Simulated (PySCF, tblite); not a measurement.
**C₃H₉GeSi radical: geometry, infrared bands and EPR parameters**

Aim: predict the infrared bands and EPR parameters of C₃H₉GeSi radical (`C=C[SiH2][CH2][GeH2]`).

Programs: tblite 0.8.0 and PySCF 2.14.0, with density-fitted response routines of our own. Each step states its level of theory. These are calculated values for one molecule in the gas phase, unless marked as measured. Atoms count from 0, in the outputs and in this text.

## Step 1: Starting geometry

14 atoms, charge 0, multiplicity 2; geometry from: force field or distance geometry start.

Bonds of the start (Å): C0–C1 1.35, C1–Si2 1.84, Si2–C3 1.86, C3–Ge4 1.95, C0–H5 1.08, C0–H6 1.08, C1–H7 1.08, Si2–H8 1.47, Si2–H9 1.48, C3–H10 1.12, C3–H11 1.11, Ge4–H12 1.55, Ge4–H13 1.55.

## Step 2: Geometry optimisation with GFN2-xTB

What the job is given:

```
{"job": {"kind": "relax", "xc": "GFN2-xTB", "basis": "xTB"}, "charge": 0, "multiplicity": 2}
C      2.073900     0.407900     0.676300
C      1.161500     0.955900    -0.155400
Si     0.073100    -0.110400    -1.181500
C     -0.982000    -1.202100    -0.105500
Ge    -2.129800    -0.121900     1.042500
H      2.169700    -0.667100     0.755500
H      2.702100     1.053300     1.276600
H      1.078500     2.035000    -0.206200
H      0.893000    -0.944400    -2.070400
H     -0.816500     0.748400    -1.993300
H     -0.325100    -1.838200     0.536300
H     -1.613500    -1.867400    -0.733000
H     -3.039200     0.769300     0.154300
H     -1.246300     0.781100     1.936800
```

Started as:

```console
> OMP_NUM_THREADS=1 python probes_run.py task.json out
```

One launch serves the whole session: the jobs run in the order shown.

Log:

```text
step      E/eV     max force
  0    -395.94056    2.015
  1    -396.02787    1.546
  2    -396.07225    0.780
  3    -396.10207    0.501
  4    -396.13347    0.374
  5    -396.13882    0.211
  6    -396.14396    0.217
  7    -396.14807    0.305
  8    -396.15171    0.203
  9    -396.15378    0.158
 10    -396.15512    0.089
 11    -396.15593    0.099
 12    -396.15642    0.045
 13    -396.15669    0.043
 14    -396.15691    0.057
 15    -396.15713    0.059
 16    -396.15734    0.061
 17    -396.15756    0.052
 18    -396.15776    0.045
 19    -396.15792    0.045
 20    -396.15805    0.035
 21    -396.15817    0.043
 22    -396.15831    0.047
 23    -396.15848    0.060
 24    -396.15864    0.045
 25    -396.15876    0.028
 26    -396.15886    0.027
 27    -396.15892    0.031
 28    -396.15897    0.023
 29    -396.15900    0.015
 30    -396.15902    0.017
 31    -396.15905    0.021
 32    -396.15908    0.019
 33    -396.15910    0.011
 34    -396.15912    0.009
```

Relaxation path: (not every step is listed)

```csv
step,energy from step 0 (eV),largest force (eV/Å)
0,0.0000,2.0145
1,-0.0873,1.5457
2,-0.1317,0.7796
3,-0.1615,0.5010
4,-0.1929,0.3738
5,-0.1983,0.2110
6,-0.2034,0.2172
7,-0.2075,0.3046
8,-0.2111,0.2034
10,-0.2146,0.0888
12,-0.2159,0.0454
14,-0.2163,0.0569
16,-0.2168,0.0612
18,-0.2172,0.0447
20,-0.2175,0.0353
22,-0.2177,0.0472
24,-0.2181,0.0451
26,-0.2183,0.0269
28,-0.2184,0.0231
29,-0.2184,0.0154
30,-0.2185,0.0172
31,-0.2185,0.0206
32,-0.2185,0.0193
33,-0.2185,0.0112
34,-0.2186,0.0093
```

Close pairs (by a distance rule), those that changed most:

```csv
bond,before (Å),after (Å),change (Å)
C3–Ge4,1.950,2.009,+0.059
C1–Si2,1.837,1.885,+0.048
Si2–C3,1.861,1.905,+0.044
C3–H10,1.117,1.089,-0.028
C0–C1,1.351,1.324,-0.027
C3–H11,1.111,1.089,-0.023
Ge4–H13,1.548,1.564,+0.016
Ge4–H12,1.552,1.565,+0.013
```

The next job starts from the end point, and lists it.

## Step 3: Vibrational analysis with GFN2-xTB

What the job is given:

```
{"job": {"kind": "ir", "xc": "GFN2-xTB", "basis": "xTB"}, "charge": 0, "multiplicity": 2}
C      2.087766     0.444513     0.696075
C      1.186184     0.941726    -0.136009
Si     0.045254    -0.099358    -1.216452
C     -1.000635    -1.242767    -0.109054
Ge    -2.200696    -0.189978     1.110185
H      2.237400    -0.618347     0.801940
H      2.722020     1.066409     1.310080
H      1.090198     2.018725    -0.200106
H      0.833177    -0.962022    -2.115376
H     -0.817121     0.781569    -2.012013
H     -0.352804    -1.871680     0.499538
H     -1.609078    -1.905643    -0.721978
H     -2.958479     0.814246     0.178513
H     -1.263864     0.822133     1.847689
```

Log:

```text
mode    cm-1     km/mol
  1     -56.4      0.31
  2      38.6      1.20
  3     100.0      0.92
  4     138.6      1.71
  5     169.3      1.82
  6     291.6      1.21
  7     430.9     19.28
  8     463.1     11.27
  9     472.2      1.19
 10     513.3     97.75
 11     566.3     14.00
 12     616.6      0.89
 13     664.6     52.69
 14     681.0     81.43
 15     720.6    140.25
 16     770.6    309.20
 17     779.2    225.62
 18     832.4    330.20
 19     919.4     15.14
 20     966.8      2.02
 21    1010.7      6.83
 22    1025.3     15.76
 23    1068.9     59.39
 24    1277.6      0.63
 25    1420.2      4.32
 26    1427.4      4.36
 27    1516.6    425.60
 28    1665.7    776.51
 29    1668.4     80.55
 30    2160.8    345.43
 31    2223.0    283.08
 32    2975.1     39.71
 33    2979.6     24.87
 34    3032.7     31.85
 35    3072.0     37.81
 36    3095.3     47.03
```

The strongest bands and the atoms that carry them (share of the mass-weighted mode):

```csv
cm⁻¹,km/mol,atoms
721,140.2,"C3 31 %, H9 19 %, H10 13 %"
771,309.2,"Si2 33 %, C3 19 %, H8 11 %"
779,225.6,"H9 42 %, H8 37 %, Si2 10 %"
832,330.2,"H12 46 %, H13 45 %"
1517,425.6,"H12 52 %, H13 46 %"
1666,776.5,"H13 50 %, H12 45 %"
2161,345.4,H8 96 %
2223,283.1,H9 96 %
```

## Step 4: g tensor and hyperfine couplings: B3LYP/def2-TZVP-core+pcH-1

Settings changed since step 3:

```diff
@@ -1,2 +1,2 @@
-{"job": {"kind": "ir", "xc": "GFN2-xTB", "basis": "xTB"}, "charge": 0, "multiplicity": 2}
+{"job": {"kind": "epr", "basis": "pcH-1"}, "charge": 0, "multiplicity": 2}
 C      2.087766     0.444513     0.696075
```

Method: UKS B3LYP, def2-TZVP-core on Ge, pcH-1 on C H Si, non-relativistic, mean-field spin-orbit, GIAO.

Log:

```text
UKS, coarse grid
  cycle   1  E = -2486.13767712  |g| = 1.35e+00
  cycle   2  E = -2486.04282382  |g| = 9.49e-01
  cycle   3  E = -2486.19853293  |g| = 4.10e-01
  cycle   4  E = -2486.24793894  |g| = 8.87e-02
  cycle   5  E = -2486.25184201  |g| = 2.17e-02
  cycle   6  E = -2486.25203824  |g| = 8.49e-03
  cycle   7  E = -2486.25207447  |g| = 1.86e-03
  cycle   8  E = -2486.25207544  |g| = 5.13e-04
UKS, final grid
  cycle   1  E = -2486.25206446  |g| = 4.98e-04
  cycle   2  E = -2486.25206432  |g| = 7.31e-04
  cycle   3  E = -2486.25206458  |g| = 1.19e-04
  cycle   4  E = -2486.25206459  |g| = 3.30e-05
  cycle   5  E = -2486.25206459  |g| = 1.92e-05
E = -2486.25206459 Eh   <S^2> = 0.7514 (exact 0.7500)
g shifts (ppm)      1          2          3
  rmc          -147       -147       -147
  gc             -5        -14        -17
  oz_so        -422      15983      20396
  total        -574      15822      20232
hyperfine (MHz)  atom isotope    a_iso     a_fc   dipolar eigenvalues
    0   13C      -0.01      -0.01     -0.19     -0.14      0.33
    1   13C      -0.19      -0.19     -0.42     -0.19      0.61
    2  29Si     -42.32     -42.41     -8.59      3.55      5.03
    3   13C      22.32      21.95     -9.15     -9.11     18.26
    4  73Ge    -243.14    -245.94    -62.12     30.95     31.17
    5    1H       0.04       0.03     -0.83     -0.58      1.41
    6    1H       0.02       0.02     -0.53     -0.46      0.99
    7    1H       1.00       1.01     -1.01     -0.72      1.73
    8    1H      36.67      36.68     -1.35     -0.36      1.71
    9    1H      -0.10      -0.09     -1.89     -0.56      2.44
   10    1H      -2.40      -2.48     -5.76     -1.58      7.34
   11    1H      -1.42      -1.49     -5.80     -1.69      7.48
   12    1H      96.67      96.51     -6.70      0.67      6.03
   13    1H     100.50     100.35     -6.67      0.59      6.09
```

Run time: 2.7 min. Hardware: 1 thread of Arm Neoverse V2, shared host; peak memory 1.1 GiB.

Principal g values 2.00175, 2.01814, 2.02255; g(iso) = 2.01415, against 2.00232 for a free electron.

Mean a(iso) over the nuclei that a row names, and the largest dipolar term of the row (other rows stand at the frozen geometry):

```csv
nuclei,isotope,a(iso) (MHz),"a(iso) (G, at g = 2.0023)",largest dipolar term (MHz)
Ge4,73Ge,-243.1,-86.8,-62.1
"H12, H13",1H,98.6,35.2,-6.7
Si2,29Si,-42.3,-15.1,-8.6
C3,13C,22.3,8.0,18.3
"H8, H9",1H,18.3,6.5,2.4
"H10, H11",1H,-1.9,-0.7,7.5
H7,1H,1.0,0.4,1.7
C1,13C,-0.2,-0.1,0.6
H5,1H,0.0,0.0,1.4
H6,1H,0.0,0.0,1.0
C0,13C,0.0,0.0,0.3
```

Mulliken spin populations:

C0 0.00; C1 0.00; Si2 0.02; C3 0.07; Ge4 0.80; H5 0.00; H6 0.00; H7 0.00; H8 0.02; H9 0.00; H10 0.00; H11 0.00; H12 0.05; H13 0.05

In first order the couplings over 0.8 MHz of 1H give 54 distinct lines over 85.1 G, if the averaged nuclei exchange fast.

The fields below are evaluated on a grid from the run's orbitals.

ELF in a plane through or near 5 of the atoms.

Values, 10 rows by 14 columns:
```
0.00 0.00 0.00 0.00 0.00 0.00 0.00 0.00 0.00 0.00 0.00 0.00 0.00 0.00
0.00 0.00 0.00 0.00 0.00 0.00 0.00 0.10 0.15 0.02 0.01 0.00 0.00 0.00
0.00 0.00 0.00 0.00 0.00 0.00 0.31 1.00 0.99 0.47 0.52 0.40 0.05 0.00
0.00 0.00 0.72 0.96 0.36 0.29 0.02 0.95 0.89 0.54 0.29 0.75 0.29 0.00
0.00 0.02 0.96 1.00 0.66 0.76 0.22 0.03 0.36 0.33 0.24 0.48 0.14 0.00
0.00 0.00 0.13 0.42 0.51 0.38 0.14 0.40 0.53 0.70 0.17 0.01 0.00 0.00
0.00 0.00 0.01 0.11 0.14 0.02 0.18 0.37 0.61 0.96 0.98 0.08 0.00 0.00
0.00 0.00 0.00 0.00 0.00 0.19 0.97 0.72 0.04 0.18 0.33 0.00 0.00 0.00
0.00 0.00 0.00 0.00 0.00 0.21 0.89 0.78 0.02 0.00 0.00 0.00 0.00 0.00
0.00 0.00 0.00 0.00 0.00 0.00 0.00 0.00 0.00 0.00 0.00 0.00 0.00 0.00
```
The map spans 11.3 Å across and 10.0 Å up, centred on the molecule. Atoms in the plane (x, y in Å): C0 (-2.2, 0.3), C3 (1.3, -0.5), Ge4 (2.0, 1.3), H6 (-3.0, 0.9), H13 (0.8, 2.2).

log10 of the density (e/Å³) in the same plane.

Ten even steps from ' ' (-4.0) to '@' (2.5):
```
                                                        
                            ............                
                        ....::::::::::........          
                      ..::::------------::::::....      
          ............::::--==++++========----::....    
      ....::::::::::::::--==++++**++++++====----::..    
    ..::----======--------====++****####++====--::..    
    ..::--==++++++======----==++++##@@%%**++==--::..    
    ..--==++********++====--====++**##**++==----::..    
    ..::--==++**##**++++======++++**++++====--::::..    
    ..::--====++****++======++++******++==--::::..      
      ..::--====++++========++********++==--::..        
        ..::----------======++++++++++++==--::..        
          ..::::::::----==================--::..        
              ....::----========--------::::..          
                ..::::--======----::::::....            
                  ..::::------::::....                  
                    ....::::......                      
                        ......                          
                                                        
```
The map spans 11.3 Å across and 10.0 Å up, centred on the molecule. Atoms in the plane (x, y in Å): C0 (-2.2, 0.3), C3 (1.3, -0.5), Ge4 (2.0, 1.3), H6 (-3.0, 0.9), H13 (0.8, 2.2).

On the surface of density 0.002 e/bohr³ the electrostatic potential runs from -0.54 to 0.92 V.

The spin density lies nearest to Ge4 65 %; H12, H13 about 10 % each; C3 8 %.

## Step 5: Outcome

| quantity | value |
| --- | --- |
| strongest single infrared mode (GFN2-xTB) | 1666 cm⁻¹, 777 km/mol |
| zero-point energy (GFN2-xTB) | 59.7 kcal/mol |
| g(iso) (B3LYP) | 2.01415 |
| ⟨S²⟩ | 0.751 (exact 0.75) |
| largest a(iso) (averaged by class) | 73Ge on Ge4, -243.1 MHz |
| surface potential, least and greatest | -0.54 V and 0.92 V |

In words: Over 34 steps the energy fell by 0.219 eV; of the close pairs, C3–Ge4 changed most, 1.950 to 2.009 Å. The lowest mode is imaginary (56i cm⁻¹), so the xTB geometry is not a minimum. GFN2-xTB is a fitted tight-binding method: band positions and strengths are rough. Its intensities can rank the bands wrongly. Ge4 carries the largest spin population, 0.80 e. The isotropic g lies 11.8 ppt above the free-electron value. The hyperfine terms hold no scalar relativity, which the heavier nuclei need.
